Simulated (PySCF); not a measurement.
# CrH3O3: ligand-field states

Aim: compute the ligand-field states of CrH3O3.

Computed with PySCF 2.14.0 and routines of our own; the level stands in each step. Atoms count from 0.

## (1) The starting structure

7 atoms, charge 0, states of the metal's open shell are computed; geometry from: model start, shaken.

## (2) Optimising the geometry at PBE0-D3(BJ)/def2-TZVP

What the job is given:

```
{"job": {"xc": "PBE0", "basis": "def2-TZVP", "d3": "d3bj", "grid": 1, "maxiter": 45, "kind": "geom"}, "charge": 0, "metal": "Cr", "open_shell": "d3"}
Cr     0.000020     0.004480    -0.004110
O      1.751640    -0.006820    -0.014870
H      2.305900     0.820100    -0.007380
O     -0.891810     1.535880     0.005350
H     -1.843740     1.582230    -0.000440
O     -0.872070    -1.548700    -0.006860
H     -0.488200    -2.415530    -0.027630
```

Started as:

```
$ OMP_NUM_THREADS=1 python lf_run.py task.json out
```

The driver reads the jobs from task.json and runs them one after another.

The program printed:

```text
step   0  E = -1271.67011655  max force = 0.031008
step   1  E = -1271.67205945  max force = 0.003363
step   2  E = -1271.67223345  max force = 0.002688
step   3  E = -1271.67343455  max force = 0.021527
step   4  E = -1271.67455527  max force = 0.012886
step   5  E = -1271.68168251  max force = 0.033926
step   6  E = -1271.68643078  max force = 0.034038
step   7  E = -1271.69034018  max force = 0.010120
step   8  E = -1271.69273290  max force = 0.004551
step   9  E = -1271.69341508  max force = 0.004868
step  10  E = -1271.69401142  max force = 0.002006
step  11  E = -1271.69406285  max force = 0.000858
step  12  E = -1271.69408832  max force = 0.000567
step  13  E = -1271.69409680  max force = 0.000427
optimisation converged
```

Wall time 2.4 min (1 thread of Arm Neoverse V2, shared host); peak memory 0.53 GiB.

Along the way:

```
step  energy from step 0 (eV)  largest force component (eV/Å)
   0                   0.0000                          1.5945
   1                  -0.0529                          0.1729
   2                  -0.0576                          0.1382
   3                  -0.0903                          1.1070
   4                  -0.1208                          0.6626
   5                  -0.3147                          1.7445
   6                  -0.4439                          1.7503
   7                  -0.5503                          0.5204
   8                  -0.6154                          0.2340
   9                  -0.6340                          0.2503
  10                  -0.6502                          0.1032
  11                  -0.6516                          0.0441
  12                  -0.6523                          0.0292
  13                  -0.6525                          0.0220
```

Distances of close pairs at the start and the end, largest changes first:

```
  bond  before (Å)  after (Å)  change (Å)
 O1–H2       0.996      0.960      -0.035
Cr0–O1       1.752      1.772      +0.020
 O5–H6       0.948      0.960      +0.012
Cr0–O5       1.781      1.772      -0.009
 O3–H4       0.953      0.960      +0.007
Cr0–O3       1.772      1.771      -0.001
```

The end geometry:

```
atom    x (Å)    y (Å)    z (Å)
 Cr0  -0.0082  -0.0086   0.4029
  O1   1.7157   0.3989   0.3619
  H2   2.2071   0.5241  -0.4536
  O3  -1.2165   1.2842   0.3221
  H4  -1.5396   1.6466  -0.5060
  O5  -0.5304  -1.7003   0.3204
  H6  -0.6664  -2.1732  -0.5036
```

```
                         at the end point                value
  point group (found at 0.08 Å tolerance)                  C3v
rotational constants (GHz, main isotopes)  5.960, 5.896, 3.045
                        dipole moment (D)                 3.53
                                     ⟨S²⟩                3.786
```

## (3) Ligand-field states: state-averaged CASSCF

What the job is given:

```
{"job": {"kind": "lf", "basis": {"metal": "x2c-TZVPall", "ligand": "x2c-SVPall"}, "nevpt": true}, "charge": 0, "metal": "Cr", "open_shell": "d3"}
Cr     0.000000     0.000000     0.000000
O      1.770574     0.000009    -0.068063
H      2.265409     0.000011    -0.890721
O     -0.885295     1.533358    -0.068063
H     -1.132714     1.961896    -0.890721
O     -0.885280    -1.533367    -0.068063
H     -1.132695    -1.961907    -0.890721
```

With the program's defaults for keys left out, this is: state-averaged CASSCF of the metal d shell, SC-NEVPT2 on the averaged canonical orbitals, state-interaction spin-orbit coupling.

The program printed:

```text
basis functions 105, electrons 51, active (3e, 5o)
stage 1: DIIS on the effective Fock matrix, level shift 0.30
cycle   1  E = -1275.6189688278  dE = -1.276e+03  max|g| = 4.236e-01
cycle   2  E = -1275.4081128745  dE =  2.109e-01  max|g| = 6.128e-01
cycle   3  E = -1275.4903253397  dE = -8.221e-02  max|g| = 7.583e-01
cycle   4  E = -1275.7461682456  dE = -2.558e-01  max|g| = 2.106e-01
cycle   5  E = -1275.8461138141  dE = -9.995e-02  max|g| = 4.520e-02
cycle   6  E = -1275.8482146250  dE = -2.101e-03  max|g| = 4.013e-02
cycle   7  E = -1275.8507062137  dE = -2.492e-03  max|g| = 2.456e-02
cycle   8  E = -1275.8522014674  dE = -1.495e-03  max|g| = 6.340e-03
cycle   9  E = -1275.8522384265  dE = -3.696e-05  max|g| = 7.202e-03
cycle  10  E = -1275.8523345453  dE = -9.612e-05  max|g| = 1.689e-03
cycle  11  E = -1275.8523350412  dE = -4.959e-07  max|g| = 1.779e-03
cycle  12  E = -1275.8523392478  dE = -4.207e-06  max|g| = 1.583e-03
cycle  13  E = -1275.8523382869  dE =  9.609e-07  max|g| = 2.050e-03
cycle  14  E = -1275.8523376242  dE =  6.627e-07  max|g| = 2.053e-03
cycle  15  E = -1275.8523366085  dE =  1.016e-06  max|g| = 2.400e-03
cycle  16  E = -1275.8523360264  dE =  5.821e-07  max|g| = 2.466e-03
cycle  17  E = -1275.8523365576  dE = -5.312e-07  max|g| = 2.415e-03
cycle  18  E = -1275.8523365679  dE = -1.030e-08  max|g| = 2.448e-03
cycle  19  E = -1275.8523397737  dE = -3.206e-06  max|g| = 1.558e-03
cycle  20  E = -1275.8523408907  dE = -1.117e-06  max|g| = 1.509e-03
cycle  21  E = -1275.8523418133  dE = -9.226e-07  max|g| = 1.141e-03
cycle  22  E = -1275.8523417090  dE =  1.043e-07  max|g| = 1.157e-03
cycle  23  E = -1275.8523419842  dE = -2.752e-07  max|g| = 1.038e-03
cycle  24  E = -1275.8523420055  dE = -2.129e-08  max|g| = 1.055e-03
cycle  25  E = -1275.8523418992  dE =  1.062e-07  max|g| = 1.112e-03
cycle  26  E = -1275.8523417033  dE =  1.960e-07  max|g| = 1.167e-03
stage 2: quasi-Newton rotations from the point of smallest gradient
cycle  28  E = -1275.8523432396  dE = -1.255e-06  max|g| = 3.089e-04
cycle  29  E = -1275.8523434260  dE = -1.864e-07  max|g| = 2.727e-04
cycle  30  E = -1275.8523434892  dE = -6.318e-08  max|g| = 3.640e-05
cycle  31  E = -1275.8523434912  dE = -2.005e-09  max|g| = 9.479e-06
converged average energy = -1275.8523434912

 mult deg   label        CASSCF/cm-1   NEVPT2/cm-1
   4   1   4A2                 0.0           0.0
   2   1   2A2             14096.0       13420.5
   4   1   4A1              9865.7       14257.2
   2   2   2E              15202.9       14906.1
   4   1   4A2             10937.2       15348.3
   2   2   2E              17080.6       15851.5
   4   2   4E              11503.1       17397.7
   2   2   2E              18714.3       17775.0
   4   2   4E              13690.7       18057.5
   2   1   2A1             20550.3       21752.7
   2   2   2E              25573.9       27493.6
   2   1   2A1             26289.0       29097.6
   2   1   2A2             26988.0       29927.7
   2   2   2E              27590.3       29948.6
   2   2   2E              30444.6       33265.6
   2   2   2E              29063.8       33294.9
   2   1   2A2             32208.1       34740.8
   2   1   2A1             32455.7       34822.5
   2   2   2E              35904.5       35972.5
   2   1   2A2             34454.6       37527.1
   4   1   4A2             32348.5       37764.7
   2   1   2A1             39681.7       40408.7
   4   2   4E              40990.1       46522.8
   2   2   2E              48556.7       48847.1
   2   2   2E              46346.9       51398.3
   2   2   2E              50256.5       56943.6
   2   1   2A2             54827.7       57284.7
   2   2   2E              56247.7       60125.1
   2   1   2A1             58357.3       60708.6
   2   1   2A1             62883.9       61720.9
   2   1   2A2             58614.2       61969.7
   2   2   2E              70993.0       70494.1
   2   2   2E              93170.5       94810.9

spin-orbit levels / cm-1
      0.00  x2  4A2 1.00
      4.08  x2  4A2 1.00
  13414.30  x2  2A2 0.99
  14137.27  x2  4A1 0.90 4A2 0.07
  14237.89  x2  4A1 0.98
  14850.65  x2  2E 0.98
  14930.88  x2  2E 0.99
  15336.22  x2  4A2 0.95
  15401.27  x2  4A2 0.84 4A1 0.09 2E 0.05
  15869.32  x2  2E 0.88 4A2 0.07 2E 0.03
  15872.52  x2  2E 0.96
  17122.98  x2  4E 0.86 2E 0.08 4E 0.06
  17272.94  x2  4E 0.90 4E 0.07
  17423.64  x2  4E 0.93 4E 0.06
  17571.16  x2  4E 0.94 4E 0.06
  17826.75  x2  2E 0.89 4E 0.06 4E 0.04
  17910.26  x2  2E 0.93 2E 0.03
  18015.94  x2  4E 0.94 4E 0.06
  18092.18  x2  4E 0.93 4E 0.05
  18160.10  x2  4E 0.91 4E 0.08
  18202.10  x2  4E 0.91 4E 0.08
  21797.90  x2  2A1 0.99
  27330.99  x2  2E 1.00
  27686.67  x2  2E 1.00
  29061.26  x2  2A1 0.94 2A2 0.06
  29910.54  x2  2E 0.99
  29969.81  x2  2E 0.99
  29998.76  x2  2A2 0.93 2A1 0.06
  33085.86  x2  2E 0.94 2E 0.05
  33284.53  x2  2E 0.94 2E 0.05
```

Run time: 4.7 s. Hardware: 1 thread of Arm Neoverse V2, shared host; peak memory 0.43 GiB.

From this job:

```
             quantity     value
spin-orbit constant ζ  236 cm⁻¹
```

Powder susceptibility:

```
T (K)  χT (cm³ K/mol)  μ(eff)
    2           1.565    3.54
    5           1.774    3.77
   10           1.827    3.82
   20           1.841    3.84
   30           1.845    3.84
   50           1.847    3.84
   75           1.848    3.85
  100           1.850    3.85
  150           1.852    3.85
  200           1.855    3.85
  250           1.857    3.85
  300           1.860    3.86
```

The fields below are evaluated on a grid from the run's orbitals.

The spin density lies nearest to Cr0 94 %.

## (4) Ligand-field states: state-averaged CASSCF (basis x2c-TZVPall)

Settings changed since step 3:

```diff
@@ -1,2 +1,2 @@
-{"job": {"kind": "lf", "basis": {"metal": "x2c-TZVPall", "ligand": "x2c-SVPall"}, "nevpt": true}, "charge": 0, "metal": "Cr", "open_shell": "d3"}
+{"job": {"kind": "lf", "basis": "x2c-TZVPall", "nevpt": true}, "charge": 0, "metal": "Cr", "open_shell": "d3"}
 Cr     0.000000     0.000000     0.000000
```

Level: state-averaged CASSCF of the metal d shell, SC-NEVPT2 on the averaged canonical orbitals, state-interaction spin-orbit coupling.

The program printed:

```text
basis functions 159, electrons 51, active (3e, 5o)
stage 1: DIIS on the effective Fock matrix, level shift 0.30
cycle   1  E = -1275.8924293953  dE = -1.276e+03  max|g| = 3.331e-01
cycle   2  E = -1275.7267026540  dE =  1.657e-01  max|g| = 5.793e-01
cycle   3  E = -1275.7980206836  dE = -7.132e-02  max|g| = 4.870e-01
cycle   4  E = -1276.0340113841  dE = -2.360e-01  max|g| = 1.790e-01
cycle   5  E = -1276.1270149959  dE = -9.300e-02  max|g| = 4.547e-02
cycle   6  E = -1276.1289150811  dE = -1.900e-03  max|g| = 4.146e-02
cycle   7  E = -1276.1315795625  dE = -2.664e-03  max|g| = 2.352e-02
cycle   8  E = -1276.1329455281  dE = -1.366e-03  max|g| = 6.309e-03
cycle   9  E = -1276.1330042976  dE = -5.877e-05  max|g| = 6.405e-03
cycle  10  E = -1276.1330836259  dE = -7.933e-05  max|g| = 1.696e-03
cycle  11  E = -1276.1330893750  dE = -5.749e-06  max|g| = 1.416e-03
cycle  12  E = -1276.1330917501  dE = -2.375e-06  max|g| = 1.253e-03
cycle  13  E = -1276.1330909036  dE =  8.465e-07  max|g| = 1.749e-03
cycle  14  E = -1276.1330904420  dE =  4.616e-07  max|g| = 1.806e-03
cycle  15  E = -1276.1330897992  dE =  6.428e-07  max|g| = 2.024e-03
cycle  16  E = -1276.1330892944  dE =  5.048e-07  max|g| = 2.079e-03
cycle  17  E = -1276.1330894348  dE = -1.404e-07  max|g| = 1.944e-03
cycle  18  E = -1276.1330895953  dE = -1.605e-07  max|g| = 2.037e-03
cycle  19  E = -1276.1330917210  dE = -2.126e-06  max|g| = 1.385e-03
cycle  20  E = -1276.1330930770  dE = -1.356e-06  max|g| = 9.934e-04
cycle  21  E = -1276.1330931278  dE = -5.073e-08  max|g| = 1.109e-03
cycle  22  E = -1276.1330928837  dE =  2.441e-07  max|g| = 1.059e-03
cycle  23  E = -1276.1330930393  dE = -1.557e-07  max|g| = 9.699e-04
cycle  24  E = -1276.1330930774  dE = -3.803e-08  max|g| = 1.187e-03
cycle  25  E = -1276.1330931069  dE = -2.947e-08  max|g| = 1.161e-03
cycle  26  E = -1276.1330931370  dE = -3.016e-08  max|g| = 1.124e-03
stage 2: quasi-Newton rotations from the point of smallest gradient
cycle  28  E = -1276.1330944181  dE = -1.379e-06  max|g| = 3.672e-04
cycle  29  E = -1276.1330946558  dE = -2.377e-07  max|g| = 2.469e-04
cycle  30  E = -1276.1330947214  dE = -6.557e-08  max|g| = 3.176e-05
cycle  31  E = -1276.1330947240  dE = -2.605e-09  max|g| = 1.106e-05
cycle  32  E = -1276.1330947243  dE = -3.004e-10  max|g| = 4.669e-06
converged average energy = -1276.1330947243

 mult deg   label        CASSCF/cm-1   NEVPT2/cm-1
   4   1   4A2                 0.0           0.0
   2   1   2A2             14074.4       13359.7
   4   1   4A1              9780.6       13810.2
   2   2   2E              15212.4       14793.6
   4   1   4A2             10822.2       14831.1
   2   2   2E              17063.2       15758.9
   4   2   4E              11494.3       16937.7
   4   2   4E              13616.6       17558.4
   2   2   2E              18656.3       17635.4
   2   1   2A1             20507.5       21462.1
   2   2   2E              25478.7       26996.6
   2   1   2A1             26214.0       28604.9
   2   1   2A2             26894.7       29385.1
   2   2   2E              27515.4       29425.5
   2   2   2E              30415.5       32754.6
   2   2   2E              29025.2       32755.5
   2   1   2A2             32180.9       34240.5
   2   1   2A1             32399.4       34317.4
   2   2   2E              35831.7       35454.7
   2   1   2A2             34417.6       36950.0
   4   1   4A2             32270.7       36962.4
   2   1   2A1             39630.7       39827.1
   4   2   4E              40946.2       45626.9
   2   2   2E              48514.9       48210.9
   2   2   2E              46243.2       50513.5
   2   2   2E              50183.7       55967.7
   2   1   2A2             54764.7       56432.8
   2   2   2E              56192.1       59177.1
   2   1   2A1             58332.3       59880.5
   2   1   2A1             62738.2       60785.8
   2   1   2A2             58571.6       61023.7
   2   2   2E              70940.3       69552.6
   2   2   2E              93095.1       93484.8

spin-orbit levels / cm-1
      0.00  x2  4A2 1.00
      4.05  x2  4A2 1.00
  13351.40  x2  2A2 0.99
  13690.50  x2  4A1 0.90 4A2 0.08
  13793.65  x2  4A1 0.97
  14738.48  x2  2E 0.96
  14807.45  x2  2E 0.75 4A2 0.23
  14833.07  x2  4A2 0.74 2E 0.23
  14907.45  x2  4A2 0.87 4A1 0.09
  15752.28  x2  2E 0.92 2E 0.04
  15770.53  x2  2E 0.98
  16678.08  x2  4E 0.89 4E 0.07 2E 0.04
  16815.85  x2  4E 0.90 4E 0.08
  16961.63  x2  4E 0.93 4E 0.07
  17110.31  x2  4E 0.93 4E 0.07
  17518.40  x2  4E 0.93 4E 0.06
  17575.32  x2  4E 0.85 2E 0.13
  17654.82  x2  4E 0.87 4E 0.07 2E 0.06
  17676.20  x2  2E 0.48 4E 0.40 4E 0.12
  17725.23  x2  4E 0.61 2E 0.35 4E 0.04
  17775.09  x2  2E 0.89 4E 0.05 2E 0.04
  21507.05  x2  2A1 0.99
  26832.13  x2  2E 1.00
  27192.12  x2  2E 1.00
  28565.49  x2  2A1 0.93 2A2 0.06
  29387.04  x2  2E 0.98
  29446.73  x2  2E 0.99
  29459.98  x2  2A2 0.92 2A1 0.06
  32547.10  x2  2E 0.95 2E 0.03
  32771.61  x2  2E 0.96 2E 0.03
```

Run time: 6.8 s. Hardware: 1 thread of Arm Neoverse V2, shared host; peak memory 0.43 GiB.

From this job:

```
             quantity     value
spin-orbit constant ζ  236 cm⁻¹
```

Powder susceptibility:

```
T (K)  χT (cm³ K/mol)  μ(eff)
    2           1.567    3.54
   20           1.841    3.84
  100           1.849    3.85
  300           1.859    3.86
```

## (5) Ligand-field states: state-averaged CASSCF (avg hs)

Settings changed since step 4:

```diff
@@ -1,2 +1,2 @@
-{"job": {"kind": "lf", "basis": "x2c-TZVPall", "nevpt": true}, "charge": 0, "metal": "Cr", "open_shell": "d3"}
+{"job": {"kind": "lf", "basis": {"metal": "x2c-TZVPall", "ligand": "x2c-SVPall"}, "nevpt": true, "avg": "hs"}, "charge": 0, "metal": "Cr", "open_shell": "d3"}
 Cr     0.000000     0.000000     0.000000
```

With the program's defaults for keys left out, this is: state-averaged CASSCF of the metal d shell, SC-NEVPT2 on the averaged canonical orbitals, state-interaction spin-orbit coupling.

The program printed:

```text
basis functions 105, electrons 51, active (3e, 5o)
stage 1: DIIS on the effective Fock matrix, level shift 0.30
cycle   1  E = -1275.6695674166  dE = -1.276e+03  max|g| = 4.236e-01
cycle   2  E = -1275.1773436722  dE =  4.922e-01  max|g| = 8.766e-01
cycle   3  E = -1275.3054718699  dE = -1.281e-01  max|g| = 8.634e-01
cycle   4  E = -1275.7457841639  dE = -4.403e-01  max|g| = 2.867e-01
cycle   5  E = -1275.8999264995  dE = -1.541e-01  max|g| = 6.392e-02
cycle   6  E = -1275.9065485454  dE = -6.622e-03  max|g| = 7.137e-02
cycle   7  E = -1275.9081115701  dE = -1.563e-03  max|g| = 6.741e-02
cycle   8  E = -1275.9168446943  dE = -8.733e-03  max|g| = 1.786e-02
cycle   9  E = -1275.9164747803  dE =  3.699e-04  max|g| = 3.120e-02
cycle  10  E = -1275.9164116818  dE =  6.310e-05  max|g| = 3.367e-02
cycle  11  E = -1275.9146993501  dE =  1.712e-03  max|g| = 5.582e-02
cycle  12  E = -1275.9103976500  dE =  4.302e-03  max|g| = 9.141e-02
cycle  13  E = -1275.9014280711  dE =  8.970e-03  max|g| = 1.300e-01
cycle  14  E = -1275.8775164480  dE =  2.391e-02  max|g| = 2.264e-01
cycle  15  E = -1275.8124783342  dE =  6.504e-02  max|g| = 3.536e-01
stage 2: quasi-Newton rotations from the point of smallest gradient
cycle  17  E = -1275.9174540557  dE = -6.094e-04  max|g| = 1.776e-02
cycle  18  E = -1275.9177072431  dE = -2.532e-04  max|g| = 2.185e-03
cycle  19  E = -1275.9177199686  dE = -1.273e-05  max|g| = 6.500e-04
cycle  20  E = -1275.9177210801  dE = -1.112e-06  max|g| = 3.185e-04
cycle  21  E = -1275.9177211752  dE = -9.506e-08  max|g| = 7.888e-05
cycle  22  E = -1275.9177211857  dE = -1.053e-08  max|g| = 1.911e-05
cycle  23  E = -1275.9177211866  dE = -8.340e-10  max|g| = 3.522e-06
converged average energy = -1275.9177211866

 mult deg   label        CASSCF/cm-1   NEVPT2/cm-1
   4   1   4A2                 0.0           0.0
   2   1   2A2             14421.3       13565.6
   4   1   4A1              9596.6       13840.6
   4   1   4A2             10733.7       14880.2
   2   2   2E              15523.8       14963.3
   2   2   2E              17428.5       15969.4
   4   2   4E              11250.5       16785.1
   4   2   4E              13480.8       17618.2
   2   2   2E              18988.8       17870.3
   2   1   2A1             20730.4       21657.5
   2   2   2E              25711.6       27374.3
   2   1   2A1             26462.2       28888.9
   2   1   2A2             27191.1       29697.0
   2   2   2E              27798.8       29699.2
   2   2   2E              29219.0       32844.7
   2   2   2E              30700.7       32896.9
   2   1   2A2             32577.7       34580.5
   2   1   2A1             32781.1       34682.8
   2   2   2E              36357.6       35911.8
   4   1   4A2             32132.8       37121.5
   2   1   2A2             34756.3       37134.4
   2   1   2A1             40148.5       40164.0
   4   2   4E              40963.7       45752.4
   2   2   2E              49141.6       48594.8
   2   2   2E              46560.5       50993.9
   2   2   2E              50455.1       56319.0
   2   1   2A2             55410.5       56996.1
   2   2   2E              56683.4       59541.7
   2   1   2A1             58930.3       60334.5
   2   1   2A1             63783.9       61381.6
   2   1   2A2             59135.8       61447.9
   2   2   2E              71977.4       70121.2
   2   2   2E              94068.3       94238.8

spin-orbit levels / cm-1
      0.00  x2  4A2 1.00
      4.26  x2  4A2 1.00
  13553.77  x2  2A2 0.97
  13719.88  x2  4A1 0.90 4A2 0.08
  13826.50  x2  4A1 0.96
  14875.06  x2  4A2 0.96
  14894.52  x2  2E 0.86 4A2 0.11
  14966.79  x2  4A2 0.79 2E 0.12 4A1 0.08
  14984.52  x2  2E 0.97
  15961.08  x2  2E 0.93 2E 0.04
  15973.09  x2  2E 0.98
  16545.27  x2  4E 0.92 4E 0.05
  16678.39  x2  4E 0.93 4E 0.06
  16822.44  x2  4E 0.95 4E 0.05
  16973.48  x2  4E 0.96 4E 0.03
  17567.45  x2  4E 0.96 4E 0.03
  17642.27  x2  4E 0.96
  17712.02  x2  4E 0.94 4E 0.05
  17750.90  x2  4E 0.89 4E 0.07 2E 0.03
  17914.10  x2  2E 0.93 4E 0.05
  18005.91  x2  2E 0.95 2E 0.04
  21703.82  x2  2A1 0.99
  27208.25  x2  2E 1.00
  27571.66  x2  2E 1.00
  28848.72  x2  2A1 0.93 2A2 0.06
  29659.88  x2  2E 0.99
  29719.23  x2  2E 0.98
  29773.31  x2  2A2 0.93 2A1 0.06
  32635.11  x2  2E 0.97
  32916.81  x2  2E 0.97
```

It took 3.2 s on 1 thread of Arm Neoverse V2, shared host; peak memory 0.43 GiB.

In short:

```
             quantity     value
spin-orbit constant ζ  243 cm⁻¹
```

Powder susceptibility:

```
T (K)  χT (cm³ K/mol)  μ(eff)
    2           1.549    3.52
   20           1.838    3.83
  100           1.847    3.84
  300           1.858    3.85
```

## (6) Ligand field across the series

From the NEVPT2 states (cm⁻¹; the spread is that of the fitted one-electron ligand-field levels):

```
step            setting  ground state    next state  orbital spread  Racah B    ζ  μ(eff), 300 K
   3           as given           4A2  2A2 at 13420           23235      925  236           3.86
   4  basis x2c-TZVPall           4A2  2A2 at 13360           22858      913  236           3.86
   5             avg hs           4A2  2A2 at 13566           22731      938  243           3.85
```

## (7) Summary of results

```
                                                         quantity                 value
                                                      point group                   C3v
                             rotational constants (main isotopes)  5.96, 5.90, 3.05 GHz
            spin-orbit constant ζ (step 3, state-averaged CASSCF)              236 cm⁻¹
ground multiplicity, μ(eff) at 300 K (step 3, 3 donors at 1.77 Å)            4, 3.86 μB
ground multiplicity, μ(eff) at 300 K (step 4, 3 donors at 1.77 Å)            4, 3.86 μB
ground multiplicity, μ(eff) at 300 K (step 5, 3 donors at 1.77 Å)            4, 3.85 μB
```

What this shows: The optimisation took 13 steps and gained 0.653 eV; among the close pairs (by a distance rule), O1–H2 changed most, from 0.996 to 0.960 Å. In step 3, χT goes from 1.56 at 2 K to 1.86 cm³ K/mol at 300 K, as higher levels fill or mix in.
